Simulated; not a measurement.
# In3Bi2: properties of a relaxed candidate, part 2 of 3

Aim: for this structure of In3Bi2, compute bands, density of states and charges, tighten the relaxation and compute its phonons.

DFT PBE, scalar-relativistic, plane waves, PAW. The steps go on from the part before.

**3. A stricter relaxation, on the response runs' mesh and smearing**

input.yaml reads:

```yaml
crystal:
  lattice:
    - [3.5073829045, -2.89e-08, 0.0]
    - [-1.7536914273, 3.0374827105, 0.0]
    - [0.0, 0.0, 13.8736926]
  atoms:
    - { symbol: In, position: [0.6666666667, 0.3333333333, 0.808893] }
    - { symbol: In, position: [0.0, 0.0, 0.0] }
    - { symbol: In, position: [0.3333333333, 0.6666666667, 0.191107] }
    - { symbol: Bi, position: [0.6666666667, 0.3333333333, 0.389979] }
    - { symbol: Bi, position: [0.3333333333, 0.6666666667, 0.610021] }
basis:
  ecutwfc: 420
kpoints:
  mp_grid: { grid: [12, 12, 4] }
hamiltonian:
  xc: pbe
scf:
  occupations: { method: fermi_dirac, width: 0.15 }
output:
  forces: true
  stress: true
  eigenvalues: true
relax:
  adjacent_minimum: "off"
  f_tol: 0.001
  max_steps: 60
  cell: { stress_tol: 0.01 }
```

Command:

```console
> dft run input.yaml --threads 1 --pin off --max-ram 3072MiB --backend cpu --events-out ev --progress --plain --runs-dir out
```

Log:

```text
Warning: RAYON_NUM_THREADS=1 ignored (pool sized by the plan → 1); use --threads N
band count auto-derived: 43 (N_el = 69.0; filled up to band 35; 42 by the electrons, moments and atoms)
Engine: dft, x86_64-unknown-linux-gnu
Pseudopotentials: kind: paw
Pseudopotential: In, paw, valence charge 13, recommended cutoff 420 eV (normal), In.paw
Pseudopotential: Bi, paw, valence charge 15, recommended cutoff 420 eV (normal), Bi.paw
Functional definition: PBE
  parameter kappa = 0.804
  parameter beta = 0.06672455060314922
  exchange = pbe_x(kappa = kappa, mu = beta*pi^2/3)
  correlation = pbe_c(beta = beta)
Crystal: 5 atoms, lattice volume = 147.805 Å³
Basis set: ecut = 420 eV, 2837 PW (Γ), exchange–correlation on 48×48×192 points (8 copies of the dense FFT grid, shifted against one another)
Bands: 43, of which v1, the nominal top of the filled ones, is band 35 counted from 1 (34 counted from 0)
Symmetry: 12 space group operations
Space group: P-3m1 (ITA 164), of the structure as read, at distance tolerance 5.3e-5 Å
k-points: 69 of 576
Non-local potential: In, projectors of the file, l = 0: 2, l = 1: 2, l = 2: 2, l = 3: 2
Non-local potential: Bi, projectors of the file, l = 0: 2, l = 1: 2, l = 2: 2, l = 3: 2
PAW form: soft (Blöchl's): semilocal exchange-correlation on the pseudo side does not see the compensation charge
PAW one-centre angular grid: In, 590 points (default); XC on 64 Gauss nodes
PAW one-centre angular grid: Bi, 590 points (default); XC on 64 Gauss nodes
Initial density: superposition of atomic densities (neutral atoms: chi_scale 0, normalization atom), corrected by the library's trained network
Initial wavefunctions: pseudopotential atomic-orbital guess
Functional: x = pbe(κ = 0.804, μ = 0.2195149727645171), c = pbe(β = 0.06672455060314922)
SCF iter   1: F=—  HF=-41586.469552 eV  |F-HF|=—  |Δ(HF+E_count)|=         —  Δρ=1.11e-3  dr2=2.39e-2  ethr=1.77e-3  ⟨swp⟩=8.2  Hψ=13497  notcnv=0
preconditioner: auto → Kerker (q_TF=auto, 2.403 Å⁻¹)  [metal: Δε(μ)=0.007 eV  Ē_g=17.155 eV  σ=0.150 eV  W_gap=0.01  n_scr=40 (ndim 8)  ℏωp=25.4 eV  f_vac=0.000  D(μ)=2.65/eV (n_scr^D=6)]
SCF iter   2: F=—  HF=-41586.468124 eV  |F-HF|=—  |Δ(HF+E_count)|=   1.43e-3  Δρ=6.99e-4  dr2=1.24e-2  ethr=3.46e-5  ⟨swp⟩=1.2  Hψ=3760  notcnv=0
SCF iter   3: F=—  HF=-41586.467738 eV  |F-HF|=—  |Δ(HF+E_count)|=   3.87e-4  Δρ=2.94e-4  dr2=1.65e-4  ethr=1.80e-5  ⟨swp⟩=1.1  Hψ=2951  notcnv=0
SCF iter   4: F=—  HF=-41586.467704 eV  |F-HF|=—  |Δ(HF+E_count)|=   3.31e-5  Δρ=1.18e-4  dr2=1.65e-5  ethr=2.39e-7  ⟨swp⟩=2.1  Hψ=5246  notcnv=0
SCF iter   5: F=—  HF=-41586.467713 eV  |F-HF|=—  |Δ(HF+E_count)|=   8.18e-6  Δρ=2.92e-5  dr2=6.12e-6  ethr=2.39e-8  ⟨swp⟩=2.0  Hψ=5064  notcnv=0
SCF iter   6: F=—  HF=-41586.467712 eV  |F-HF|=—  |Δ(HF+E_count)|=   4.46e-7  Δρ=1.17e-5  dr2=4.31e-7  ethr=8.87e-9  ⟨swp⟩=1.4  Hψ=3048  notcnv=0
SCF iter   7: F=-41586.467712 eV  HF=-41586.467712 eV  |F-HF|=1.12e-9  |Δ(HF+E_count)|=   5.33e-8  Δρ=2.32e-6  dr2=9.82e-9  ethr=1.45e-10  ⟨swp⟩=7.4  Hψ=13383  notcnv=0
SCF 1 converged in 7 iterations: F = -41586.467712 eV  dr2 = 9.82e-9
relax step   1: F+E_penalty+E_count = -41586.46771217 eV  Δ(F+E_penalty+E_count) = +0.000e0 eV  max|allowed force component| = 1.603e-2 eV/Å  Δτ_max = 0.0000 Å  P = +0.074 GPa  Ω = 147.805 Å³  (7 SCF iters, dr2 threshold 1.00e-7 eV, accepted)
Crystal: 5 atoms, lattice volume = 148.092 Å³
Initial density: handed on by an earlier stage of this run
Initial wavefunctions: those handed on with the density
iter 1 solved again at ethr=3.77e-6 eV; its pass at ethr=3.10e-3 eV (dr2=2.60e-3 eV) is discarded
SCF iter   1: F=—  HF=-41586.468484 eV  |F-HF|=—  |Δ(HF+E_count)|=         —  Δρ=2.84e-4  dr2=2.61e-3  ethr=3.77e-6  ⟨swp⟩=2.3  Hψ=13764  notcnv=0
preconditioner: auto → Kerker (q_TF=auto, 2.402 Å⁻¹)  [metal: Δε(μ)=0.015 eV  Ē_g=17.149 eV  σ=0.150 eV  W_gap=0.02  n_scr=40 (ndim 8)  ℏωp=25.3 eV  f_vac=0.000  D(μ)=2.66/eV (n_scr^D=6)]
SCF iter   2: F=—  HF=-41586.468404 eV  |F-HF|=—  |Δ(HF+E_count)|=   8.03e-5  Δρ=1.71e-4  dr2=1.17e-3  ethr=3.77e-6  ⟨swp⟩=1.0  Hψ=2967  notcnv=0
SCF iter   3: F=—  HF=-41586.468341 eV  |F-HF|=—  |Δ(HF+E_count)|=   6.30e-5  Δρ=4.10e-5  dr2=2.50e-5  ethr=1.69e-6  ⟨swp⟩=1.0  Hψ=2972  notcnv=0
SCF iter   4: F=—  HF=-41586.468371 eV  |F-HF|=—  |Δ(HF+E_count)|=   2.99e-5  Δρ=1.86e-5  dr2=1.28e-6  ethr=3.63e-8  ⟨swp⟩=1.2  Hψ=3023  notcnv=0
SCF iter   5: F=-41586.468371 eV  HF=-41586.468371 eV  |F-HF|=1.46e-8  |Δ(HF+E_count)|=   7.70e-8  Δρ=5.45e-6  dr2=6.09e-8  ethr=2.30e-10  ⟨swp⟩=7.3  Hψ=13229  notcnv=0
SCF 2 converged in 5 iterations: F = -41586.468371 eV  dr2 = 6.09e-8
relax step   2: F+E_penalty+E_count = -41586.46837068 eV  Δ(F+E_penalty+E_count) = -6.585e-4 eV  max|allowed force component| = 7.454e-3 eV/Å  Δτ_max = 0.0062 Å  P = +0.011 GPa  Ω = 148.092 Å³  energy of the carried Pulay correction = -6.592e-5 eV  (5 SCF iters, dr2 threshold 1.59e-7 eV, accepted)
Crystal: 5 atoms, lattice volume = 148.081 Å³
Basis set: ecut = 420 eV, 2849 PW (Γ), exchange–correlation on 48×48×192 points (8 copies of the dense FFT grid, shifted against one another)
iter 1 solved again at ethr=1.57e-6 eV; its pass at ethr=3.10e-3 eV (dr2=1.08e-3 eV) is discarded
SCF iter   1: F=—  HF=-41586.469001 eV  |F-HF|=—  |Δ(HF+E_count)|=         —  Δρ=3.10e-4  dr2=1.11e-3  ethr=1.57e-6  ⟨swp⟩=2.1  Hψ=14204  notcnv=0
preconditioner: auto → Kerker (q_TF=auto, 2.402 Å⁻¹)  [metal: Δε(μ)=0.024 eV  Ē_g=17.152 eV  σ=0.150 eV  W_gap=0.04  n_scr=40 (ndim 8)  ℏωp=25.3 eV  f_vac=0.000  D(μ)=2.71/eV (n_scr^D=8)]
SCF iter   2: F=—  HF=-41586.468958 eV  |F-HF|=—  |Δ(HF+E_count)|=   4.31e-5  Δρ=1.87e-4  dr2=4.92e-4  ethr=1.57e-6  ⟨swp⟩=1.0  Hψ=2967  notcnv=0
SCF iter   3: F=—  HF=-41586.468926 eV  |F-HF|=—  |Δ(HF+E_count)|=   3.18e-5  Δρ=3.37e-5  dr2=1.22e-5  ethr=7.13e-7  ⟨swp⟩=1.1  Hψ=2974  notcnv=0
SCF iter   4: F=—  HF=-41586.468939 eV  |F-HF|=—  |Δ(HF+E_count)|=   1.30e-5  Δρ=1.45e-5  dr2=5.73e-7  ethr=1.77e-8  ⟨swp⟩=1.3  Hψ=2996  notcnv=0
SCF iter   5: F=—  HF=-41586.468939 eV  |F-HF|=—  |Δ(HF+E_count)|=   4.42e-8  Δρ=4.77e-6  dr2=6.67e-8  ethr=6.89e-11  ⟨swp⟩=7.5  Hψ=13651  notcnv=0
SCF iter   6: F=-41586.468939 eV  HF=-41586.468939 eV  |F-HF|=9.68e-10  |Δ(HF+E_count)|=   8.16e-9  Δρ=1.43e-6  dr2=5.32e-9  ethr=6.89e-11  ⟨swp⟩=4.4  Hψ=8806  notcnv=0
SCF 3 converged in 6 iterations: F = -41586.468939 eV  dr2 = 5.32e-9
relax step   3: F+E_penalty+E_count = -41586.46893866 eV  Δ(F+E_penalty+E_count) = -5.680e-4 eV  max|allowed force component| = 2.581e-3 eV/Å  Δτ_max = 0.0083 Å  P = +0.041 GPa  Ω = 148.081 Å³  energy of the carried Pulay correction = -6.340e-5 eV  (6 SCF iters, dr2 threshold 4.76e-8 eV, accepted)
Crystal: 5 atoms, lattice volume = 148.395 Å³
Basis set: ecut = 420 eV, 2861 PW (Γ), exchange–correlation on 48×48×192 points (8 copies of the dense FFT grid, shifted against one another)
iter 1 solved again at ethr=6.20e-7 eV; its pass at ethr=3.10e-3 eV (dr2=4.28e-4 eV) is discarded
SCF iter   1: F=—  HF=-41586.468852 eV  |F-HF|=—  |Δ(HF+E_count)|=         —  Δρ=1.04e-4  dr2=4.22e-4  ethr=6.20e-7  ⟨swp⟩=2.2  Hψ=13671  notcnv=0
preconditioner: auto → Kerker (q_TF=auto, 2.401 Å⁻¹)  [metal: Δε(μ)=0.016 eV  Ē_g=17.145 eV  σ=0.150 eV  W_gap=0.03  n_scr=40 (ndim 8)  ℏωp=25.3 eV  f_vac=0.000  D(μ)=2.72/eV (n_scr^D=8)]
SCF iter   2: F=—  HF=-41586.468838 eV  |F-HF|=—  |Δ(HF+E_count)|=   1.38e-5  Δρ=6.58e-5  dr2=1.96e-4  ethr=6.11e-7  ⟨swp⟩=1.0  Hψ=2967  notcnv=0
SCF iter   3: F=—  HF=-41586.468826 eV  |F-HF|=—  |Δ(HF+E_count)|=   1.20e-5  Δρ=1.78e-5  dr2=2.55e-6  ethr=2.84e-7  ⟨swp⟩=1.0  Hψ=2969  notcnv=0
SCF iter   4: F=—  HF=-41586.468844 eV  |F-HF|=—  |Δ(HF+E_count)|=   1.82e-5  Δρ=8.28e-6  dr2=2.96e-7  ethr=3.70e-9  ⟨swp⟩=1.9  Hψ=3105  notcnv=0
SCF iter   5: F=—  HF=-41586.468844 eV  |F-HF|=—  |Δ(HF+E_count)|=   2.46e-8  Δρ=2.18e-6  dr2=1.80e-8  ethr=4.29e-10  ⟨swp⟩=2.4  Hψ=4604  notcnv=0
SCF iter   6: F=-41586.468844 eV  HF=-41586.468844 eV  |F-HF|=3.35e-10  |Δ(HF+E_count)|=   2.14e-9  Δρ=7.46e-7  dr2=1.34e-9  ethr=8.89e-12  ⟨swp⟩=6.6  Hψ=11530  notcnv=0
SCF 4 converged in 6 iterations: F = -41586.468844 eV  dr2 = 1.34e-9
relax step   4: F+E_penalty+E_count = -41586.46884415 eV  Δ(F+E_penalty+E_count) = +9.451e-5 eV  max|allowed force component| = 7.325e-3 eV/Å  Δτ_max = 0.0023 Å  P = -0.049 GPa  Ω = 148.395 Å³  energy of the carried Pulay correction = -1.352e-4 eV  (6 SCF iters, dr2 threshold 6.14e-9 eV, rejected (line search))
Crystal: 5 atoms, lattice volume = 148.228 Å³
iter 1 solved again at ethr=1.05e-7 eV; its pass at ethr=3.10e-3 eV (dr2=7.26e-5 eV) is discarded
SCF iter   1: F=—  HF=-41586.468910 eV  |F-HF|=—  |Δ(HF+E_count)|=         —  Δρ=6.57e-5  dr2=6.98e-5  ethr=1.05e-7  ⟨swp⟩=2.4  Hψ=13699  notcnv=0
preconditioner: auto → Kerker (q_TF=auto, 2.402 Å⁻¹)  [metal: Δε(μ)=0.013 eV  Ē_g=17.148 eV  σ=0.150 eV  W_gap=0.02  n_scr=40 (ndim 8)  ℏωp=25.3 eV  f_vac=0.000  D(μ)=2.71/eV (n_scr^D=8)]
SCF iter   2: F=—  HF=-41586.468932 eV  |F-HF|=—  |Δ(HF+E_count)|=   2.22e-5  Δρ=3.66e-5  dr2=3.25e-5  ethr=1.01e-7  ⟨swp⟩=1.0  Hψ=2967  notcnv=0
SCF iter   3: F=—  HF=-41586.468929 eV  |F-HF|=—  |Δ(HF+E_count)|=   2.96e-6  Δρ=8.64e-6  dr2=9.58e-7  ethr=4.71e-8  ⟨swp⟩=1.0  Hψ=2967  notcnv=0
SCF iter   4: F=—  HF=-41586.468929 eV  |F-HF|=—  |Δ(HF+E_count)|=   4.23e-7  Δρ=4.37e-6  dr2=8.69e-8  ethr=1.39e-9  ⟨swp⟩=1.7  Hψ=3045  notcnv=0
SCF iter   5: F=—  HF=-41586.468929 eV  |F-HF|=—  |Δ(HF+E_count)|=   1.07e-8  Δρ=1.38e-6  dr2=6.17e-9  ethr=1.26e-10  ⟨swp⟩=3.0  Hψ=5924  notcnv=0
SCF iter   6: F=—  HF=-41586.468929 eV  |F-HF|=—  |Δ(HF+E_count)|=   1.00e-9  Δρ=3.89e-7  dr2=3.21e-10  ethr=8.94e-12  ⟨swp⟩=2.6  Hψ=4649  notcnv=0
SCF iter   7: F=—  HF=-41586.468929 eV  |F-HF|=—  |Δ(HF+E_count)|=  7.28e-11  Δρ=1.39e-7  dr2=4.99e-11  ethr=1.00e-12  ⟨swp⟩=1.5  Hψ=3741  notcnv=0
SCF iter   8: F=—  HF=-41586.468929 eV  |F-HF|=—  |Δ(HF+E_count)|=  3.64e-11  Δρ=4.25e-8  dr2=3.25e-12  ethr=1.00e-12  ⟨swp⟩=1.0  Hψ=2967  notcnv=0
SCF iter   9: F=-41586.468929 eV  HF=-41586.468929 eV  |F-HF|=7.28e-12  |Δ(HF+E_count)|=  1.46e-11  Δρ=1.17e-8  dr2=2.11e-13  ethr=1.00e-12  ⟨swp⟩=5.1  Hψ=11201  notcnv=0
SCF 5 converged in 9 iterations: F = -41586.468929 eV  dr2 = 2.11e-13
relax step   5: F+E_penalty+E_count = -41586.46892946 eV  Δ(F+E_penalty+E_count) = +9.194e-6 eV  max|allowed force component| = 3.035e-4 eV/Å  Δτ_max = 0.0011 Å  P = +0.001 GPa  Ω = 148.228 Å³  energy of the carried Pulay correction = -9.703e-5 eV  (9 SCF iters, accepted)
Initial wavefunctions: pseudopotential atomic-orbital guess (no wavefunctions were taken with the density)
iter 1 solved again at ethr=2.55e-7 eV; its pass at ethr=3.10e-3 eV (dr2=1.76e-4 eV) is discarded
SCF iter   1: F=—  HF=-41586.468972 eV  |F-HF|=—  |Δ(HF+E_count)|=         —  Δρ=4.54e-5  dr2=9.73e-8  ethr=2.55e-7  ⟨swp⟩=3.2  Hψ=21038  notcnv=0
eigensolver tolerance schedule: the retry pair's looser diagonalisation over-reported the residual by 1809.17 of it (diagonalisation noise at 0.17 of the residual, at the tolerance the schedule requests for it); recorded, not acted on — ethr = c·dr2/N_el stays at c = 1.0e-1
preconditioner: auto → Kerker (q_TF=auto, 2.402 Å⁻¹)  [metal: Δε(μ)=0.015 eV  Ē_g=17.148 eV  σ=0.150 eV  W_gap=0.03  n_scr=40 (ndim 8)  ℏωp=25.3 eV  f_vac=0.000  D(μ)=2.71/eV (n_scr^D=8)]
SCF iter   2: F=—  HF=-41586.469025 eV  |F-HF|=—  |Δ(HF+E_count)|=   5.30e-5  Δρ=2.31e-5  dr2=2.60e-8  ethr=1.41e-10  ⟨swp⟩=3.1  Hψ=6954  notcnv=0
SCF iter   3: F=—  HF=-41586.469030 eV  |F-HF|=—  |Δ(HF+E_count)|=   5.56e-6  Δρ=5.95e-7  dr2=2.54e-10  ethr=3.77e-11  ⟨swp⟩=2.4  Hψ=4443  notcnv=0
SCF iter   4: F=—  HF=-41586.469030 eV  |F-HF|=—  |Δ(HF+E_count)|=   1.60e-9  Δρ=1.35e-7  dr2=1.82e-11  ethr=1.00e-12  ⟨swp⟩=1.7  Hψ=4047  notcnv=0
SCF iter   5: F=—  HF=-41586.469030 eV  |F-HF|=—  |Δ(HF+E_count)|=  5.82e-11  Δρ=2.95e-8  dr2=2.72e-12  ethr=1.00e-12  ⟨swp⟩=7.1  Hψ=14464  notcnv=0
SCF iter   6: F=-41586.469030 eV  HF=-41586.469030 eV  |F-HF|=7.28e-12  |Δ(HF+E_count)|=    0.00e0  Δρ=8.78e-9  dr2=1.26e-13  ethr=1.00e-12  ⟨swp⟩=5.0  Hψ=10853  notcnv=0
SCF 6 converged in 6 iterations: F = -41586.469030 eV  dr2 = 1.26e-13
relax step   6: F+E_penalty+E_count = -41586.46903025 eV  Δ(F+E_penalty+E_count) = -1.008e-4 eV  max|allowed force component| = 3.102e-4 eV/Å  Δτ_max = 0.0000 Å  P = +0.000 GPa  Ω = 148.228 Å³  stress off target by 6.41e-4 GPa  SCF on the basis re-selected at this cell (its energy is not comparable with the rows above)  (6 SCF iters)
basis re-selected at this cell: Δ(F+E_penalty+E_count) = -1.008e-4 eV, ΔP = -0.000 GPa vs the last step (what re-selecting the basis moved, of the pressure what is left beyond the Pulay correction that the steps carried, after the strain that the cell walked since its last selection, with what the two solves' SCF thresholds leave and, on support functions, any second-order correction that the steps lacked; it is no measure of the basis error at this ecutwfc). This SCF's stress stands 6.41e-4 GPa from its target on what of the cell is left free (relax.cell.stress_tol is 1.00e-2 GPa) and its largest allowed force component is 3.10e-4 eV/Å (relax.f_tol is 1.00e-3 eV/Å): within both
SCF converged after 6 iterations
Free energy (F): -41586.469030 eV
Harris-Foulkes:  -41586.469030 eV  (|F-HF|=7.28e-12)
Internal energy: -41586.267467 eV  (E = F + TS)
E sigma→0 (E₀):  -41586.368249 eV
Entropy (-TS):   -0.201563 eV (-40.313 meV/atom)
Fermi energy:    10.186664 eV
--- Per-component energies (eV) ---
  E_band       = -281.126424
  E_kinetic    = 1325.419588
  E_local      = -6211.779463  (includes V_loc(G=0)·N_el)
  E_nonlocal   = 2217.752335
  E_hartree    = 2220.889154
  E_xc         = -950.015145
  E_vxc        = -587.473066  (∫ρ·V_xc dr)
  E_paw        = -33781.246585  (= ΣΔE_a)
  E_vpaw       = -1466.823335  (= ΣTr[D̂ρ^β])
  E_aug_tail   = -0.000787  (compensation charges beyond the density's cutoff)
  E_ewald      = -6407.286564
  E_smearing   = -0.201563  (= −TS)
  E_closure    = 0.000000  (closes the sum)
  Σ components = -41586.469030   (vs F -41586.469030, Δ=0.00e0)
--- Forces (eV/Å), atoms counted from 1 ---
  atom   1  In    -0.00000000    -0.00000000    -0.00009234
  atom   2  In     0.00000000     0.00000000     0.00000000
  atom   3  In     0.00000000     0.00000000     0.00009234
  atom   4  Bi    -0.00000000    -0.00000000    -0.00031022
  atom   5  Bi     0.00000000     0.00000000     0.00031022
  max |Σ_I F_I| component: 9.25e-18 eV/Å
--- Stress (GPa, compression-positive) ---
        0.000130      -0.000000      -0.000000
       -0.000000       0.000130      -0.000000
       -0.000000      -0.000000       0.000641
  P = ⅓ Tr σ = 0.0003 GPa (0.003 kbar)
--- Band table (eV; the first three rows and the last of 69) ---
  k-point 0: bands = ["-12.8403", "-12.8403", "-12.8376", "-12.8376", "-12.8358", "-12.8257", "-12.7530", "-12.7530", "-12.7265", "-12.7265", "-4.4083", "-4.3823", "-4.3689", "-4.3689", "-4.3543", "-4.3543", "-4.3503", "-4.3374", "-4.3374", "-4.2434", "-4.2434", "-4.2241", "-4.2241", "-4.1363", "-4.1363", "-2.7725", "-1.8256", "1.5885", "2.9761", "4.1836", "7.6601", "7.8037", "12.8621", "13.6912", "14.3147", "14.3147", "14.8906", "14.8906", "17.5443", "17.5443", "18.0667", "18.1347", "18.1347"]
  k-point 1: bands = ["-12.8403", "-12.8403", "-12.8376", "-12.8376", "-12.8358", "-12.8257", "-12.7530", "-12.7530", "-12.7265", "-12.7265", "-4.4075", "-4.3836", "-4.3689", "-4.3689", "-4.3543", "-4.3543", "-4.3497", "-4.3374", "-4.3374", "-4.2434", "-4.2434", "-4.2241", "-4.2241", "-4.1363", "-4.1363", "-2.7725", "-1.8261", "1.6272", "2.8035", "4.4979", "6.6784", "8.9512", "11.7176", "14.3145", "14.3145", "14.8434", "14.8909", "14.8909", "17.5447", "17.5447", "17.9955", "18.1272", "18.1272"]
  k-point 2: bands = ["-12.8403", "-12.8403", "-12.8376", "-12.8376", "-12.8358", "-12.8257", "-12.7530", "-12.7530", "-12.7265", "-12.7265", "-4.4067", "-4.3850", "-4.3689", "-4.3689", "-4.3543", "-4.3543", "-4.3491", "-4.3374", "-4.3374", "-4.2434", "-4.2434", "-4.2241", "-4.2241", "-4.1363", "-4.1363", "-2.7725", "-1.8265", "1.6721", "2.6579", "4.8778", "6.1067", "10.1310", "10.4601", "14.3143", "14.3143", "14.8913", "14.8913", "15.8330", "17.3288", "17.5452", "17.5452", "18.1200", "18.1200"]
  k-point 68: bands = ["-12.8132", "-12.7989", "-12.7989", "-12.7720", "-12.7720", "-12.7710", "-12.7640", "-12.7605", "-12.7244", "-12.7244", "-4.4227", "-4.4227", "-4.3986", "-4.3100", "-4.3044", "-4.3044", "-4.2663", "-4.2643", "-4.2643", "-4.2542", "-4.2099", "-4.2099", "-4.1542", "-4.1542", "-4.1299", "0.4488", "0.4488", "6.3400", "6.3400", "6.8447", "6.8538", "7.8599", "7.8599", "7.9838", "8.7462", "8.7462", "9.4333", "10.8936", "10.8936", "11.5042", "11.8045", "11.8045", "13.8301"]
--- Relaxed structure (5 steps of the walk, 4 accepted, 1 SCFs on fresh bases) ---
  F+E_penalty+E_count = -41586.46903025 eV   max|allowed force component| = 3.102e-4 eV/Å   (the final SCF, on the basis selected at the relaxed cell)
  cell:  # Å, volume = 148.2284 Å³
    - [3.495685506459976, -2.875865587164388e-8, -1.2903732584622093e-32]
    - [-1.7478427283242612, 3.0273524666147384, 9.402350741009538e-33]
    - [-5.10415953315129e-32, 1.3476328800399443e-32, 14.00670653945087]
  atoms:
    - { symbol: In, position: [0.6666666666666667, 0.33333333333333337, 0.8078486936949338] }
    - { symbol: In, position: [2.4508646684459884e-34, 2.7052997333497395e-34, -2.470827642944654e-83] }
    - { symbol: In, position: [0.3333333333333333, 0.6666666666666665, 0.19215130630506624] }
    - { symbol: Bi, position: [0.6666666666666667, 0.33333333333333337, 0.3902937943533644] }
    - { symbol: Bi, position: [0.3333333333333333, 0.6666666666666665, 0.6097062056466359] }
```

Wall time 4 min (1 thread of Intel Xeon Platinum 8259CL at 2.50GHz (Skylake/Cascade Lake), shared host); peak memory 0.67 GiB.

Step by step:

```
step  energy from step 1 (eV/cell)  largest force component (eV/Å)  pressure (GPa)  volume (Å³)
   1                        0.0000                          0.0160            0.07       147.81
   2                       -0.0007                          0.0075            0.01       148.09
   3                       -0.0012                          0.0026            0.04       148.08
   4                       -0.0011                          0.0073           -0.05       148.40
   5                       -0.0012                          0.0003            0.00       148.23
   6                       -0.0013                          0.0003            0.00       148.23
```

Step 1 is the start. Step 6 repeats the geometry before it on a plane-wave basis chosen anew for that cell, so its energy need not be comparable with the rows above. Step 4 was tried and not accepted.

|  | before | after | change |
| --- | --- | --- | --- |
| a (Å) | 3.507 | 3.496 | -0.3 % |
| b (Å) | 3.507 | 3.496 | -0.3 % |
| c (Å) | 13.874 | 14.007 | +1.0 % |
| volume (Å³/atom) | 29.56 | 29.65 | +0.3 % |
| shortest distance (Å) | 3.336 | 3.364 | +0.8 % |
| space group (0.01 Å) | P-3m1 | P-3m1 | same |

Forces and stress were held to the start's 12 operations: a distortion of lower symmetry was not tested.

[end of part 2 of 3]
